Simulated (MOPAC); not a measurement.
# CHBrF (SMILES F[CH]Br): AM1

What is the vertical ionisation energy of CHBrF at AM1? 

The calculation is run with MOPAC 23.2.5.

21 further runs of the same task are left out: 2 that didn't finish, 19 set aside as unsound or not needed.

## Step 1: The system as given

The species is CHBrF (4 atoms), meant as a doublet with charge 0. As SMILES, `F[CH]Br`. The shape was relaxed beforehand at AM1.

Bond lengths: F1–C2 1.323 Å, C2–Br3 1.857 Å, C2–H4 1.094 Å. Angles: F1–C2–Br3 124.3°, F1–C2–H4 117.1°, Br3–C2–H4 118.6°.

## Step 2: The harmonic vibrations at AM1

mol.mop reads:

```
am1 uhf thermo(200,600,200) force aux(precision=6) threads=1
CHBrF

F -0.228083 1 -1.125141 1 0.801258 1
C 0.137754 1 -0.101783 1 0.046015 1
Br -1.027078 1 0.894149 1 -1.003342 1
H 1.199010 1 0.164119 1 0.048150 1
```

On the command line:

```console
$ mopac mol.mop
```

mol.out:

```text
MOPAC v23.2.5
AM1 CALCULATION RESULTS
[...]
           Empirical Formula: C H F Br  =     4 atoms
      MOLECULAR POINT GROUP   :   Cs
[...]
 DIPOLE           X         Y         Z       TOTAL
 POINT-CHG.     1.152    -0.221    -0.001     1.173
 HYBRID        -0.462    -0.444    -0.001     0.641
 SUM            0.690    -0.665    -0.002     0.958
          GRADIENT NORM =   0.03357
[...]
          ZERO POINT ENERGY      10.464 KCAL/MOL
[...]
 FREQUENCY           377.03         C 2 -- Br3         +43.6% (147.7%)     30.2%
[...]
 FREQUENCY           394.38         C 2 -- H 4         +78.9% ( 97.0%)      0.0%
[...]
 FREQUENCY           656.41         C 2 -- Br3         +42.4% (130.9%)     87.1%
[...]
 FREQUENCY          1237.79         C 2 -- H 4         +91.9% ( 97.2%)      1.6%
[...]
 FREQUENCY          1487.95         F 1 -- C 2         +55.5% (100.9%)     99.9%
[...]
 FREQUENCY          3166.29         C 2 -- H 4         +98.3% (100.0%)     99.9%
[...]
   TEMP. (K)   PARTITION FUNCTION   H.O.F.    ENTHALPY  HEAT CAPACITY ENTROPY
                                   KCAL/MOL   CAL/MOLE    CAL/K/MOL  CAL/K/MOL
 298.00  VIB.     0.1468D+01                   500.2993     4.1738     2.4424
         ROT.     0.3010D+05                   888.2803     2.9808    23.4735
         INT.     0.4420D+05                  1388.5796     7.1546    25.9159
         TRA.     0.1145D+28                  1480.4672     4.9680    40.0515
         TOT.                      -25.365    2869.0467    12.1226    65.9674
 200.00  VIB.     0.1148D+01                   164.2527     2.5988     1.0958
         ROT.     0.1655D+05                   596.1613     2.9808    22.2848
[...]
           FORCE CONSTANT IN CARTESIAN COORDINATES (Millidynes/A)
    ATOM   CHEMICAL       X               Y               Z
   NUMBER   SYMBOL  FORCE CONSTANT  FORCE CONSTANT  FORCE CONSTANT
      1       F       10.312929        0.914744        0.043746
      2       C       11.024548        6.666284        0.378716
      3      Br        1.519605        2.306733        0.022819
      4       H        1.946884        4.442934        0.056944
[...]
 * JOB ENDED NORMALLY *
[...]
```

It took 0.12 s on 1 thread of Arm Neoverse N1, shared host.

## Step 3: The singlet cation: a single-point energy at AM1

chbrf.mop reads:

```
CHARGE=1 1SCF DISP SINGLET AM1 AUX(PRECISION=6) T=10M THREADS=1
energy of CHBrF

F     -0.228083 +1    -1.125141 +1     0.801258 +1
C      0.137754 +1    -0.101783 +1     0.046015 +1
Br    -1.027078 +1     0.894149 +1    -1.003342 +1
H      1.199010 +1     0.164119 +1     0.048150 +1
```

On the command line:

```console
$ mopac chbrf.mop
```

chbrf.out, cut to the lines that bear on the results:

```text
MOPAC v23.2.5
AM1 CALCULATION RESULTS
[...]
           Empirical Formula: C H F Br  =     4 atoms
      MOLECULAR POINT GROUP   :   Cs
[...]
     SCF FIELD WAS ACHIEVED
[...]
                              SUM =        192.32704 KCAL/MOL = FINAL HEAT OF FORMATION
          TOTAL ENERGY            =       -970.12548 EV
          ELECTRONIC ENERGY       =      -1773.91145 EV
          CORE-CORE REPULSION     =        803.78597 EV
          COSMO AREA              =         88.57 SQUARE ANGSTROMS
          COSMO VOLUME            =         71.62 CUBIC ANGSTROMS
          IONIZATION POTENTIAL    =         18.505662 EV
          HOMO LUMO ENERGIES (EV) =        -18.506 -9.012
          NO. OF FILLED LEVELS    =          9
          MOLECULAR WEIGHT        =        111.9213         POINT GROUP:  Cs
[...]
                             CARTESIAN COORDINATES
   1    F       -0.228083000    -1.125141000     0.801258000
   2    C        0.137754000    -0.101783000     0.046015000
   3   Br       -1.027078000     0.894149000    -1.003342000
   4    H        1.199010000     0.164119000     0.048150000
           Empirical Formula: C H F Br  =     4 atoms
      MOLECULAR POINT GROUP   :   Cs
[...]
              NET ATOMIC CHARGES AND DIPOLE CONTRIBUTIONS
  ATOM NO.   TYPE          CHARGE      No. of ELECS.   s-Pop       p-Pop
    1          F           0.095214        6.9048     1.91129     4.99350
    2          C           0.247770        3.7522     1.35008     2.40215
    3         Br           0.407768        6.5922     1.97844     4.61380
    4          H           0.249247        0.7508     0.75075
 DIPOLE           X         Y         Z       TOTAL
 POINT-CHG.     3.069    -0.791     1.275     3.416
 HYBRID         0.277    -0.457     0.429     0.685
 SUM            3.345    -1.248     1.704     3.956
[...]
 * JOB ENDED NORMALLY *
[...]
```

Wall time 0.04 s (1 thread of Arm Neoverse N1, shared host).

## Step 4: Results

Level: AM1.

| quantity | value |
| --- | --- |
| run 2, AM1: heat of formation | -25.4 kcal/mol |
| run 2, AM1: lowest harmonic wavenumber | 377 cm⁻¹ |
| run 2, AM1: highest harmonic wavenumber | 3166 cm⁻¹ |
| run 2, AM1: zero-point energy | 43.8 kJ/mol |
| singlet cation: total energy | -35.65145 Eh |
| singlet cation: HOMO energy | -18.51 eV |
| singlet cation: LUMO energy | -9.01 eV |
| singlet cation: HOMO–LUMO gap | 9.49 eV |
| singlet cation: heat of formation | 192.3 kcal/mol |
| vertical ionisation energy (to the singlet cation) | 9.440 eV |

**Reading.** The vertical ionisation energy comes to 9.44 eV (911 kJ/mol). Only the singlet of the ionised species was computed; a triplet could lie lower. All 6 modes (run 2, AM1) are real, so the shape is a minimum at this level.
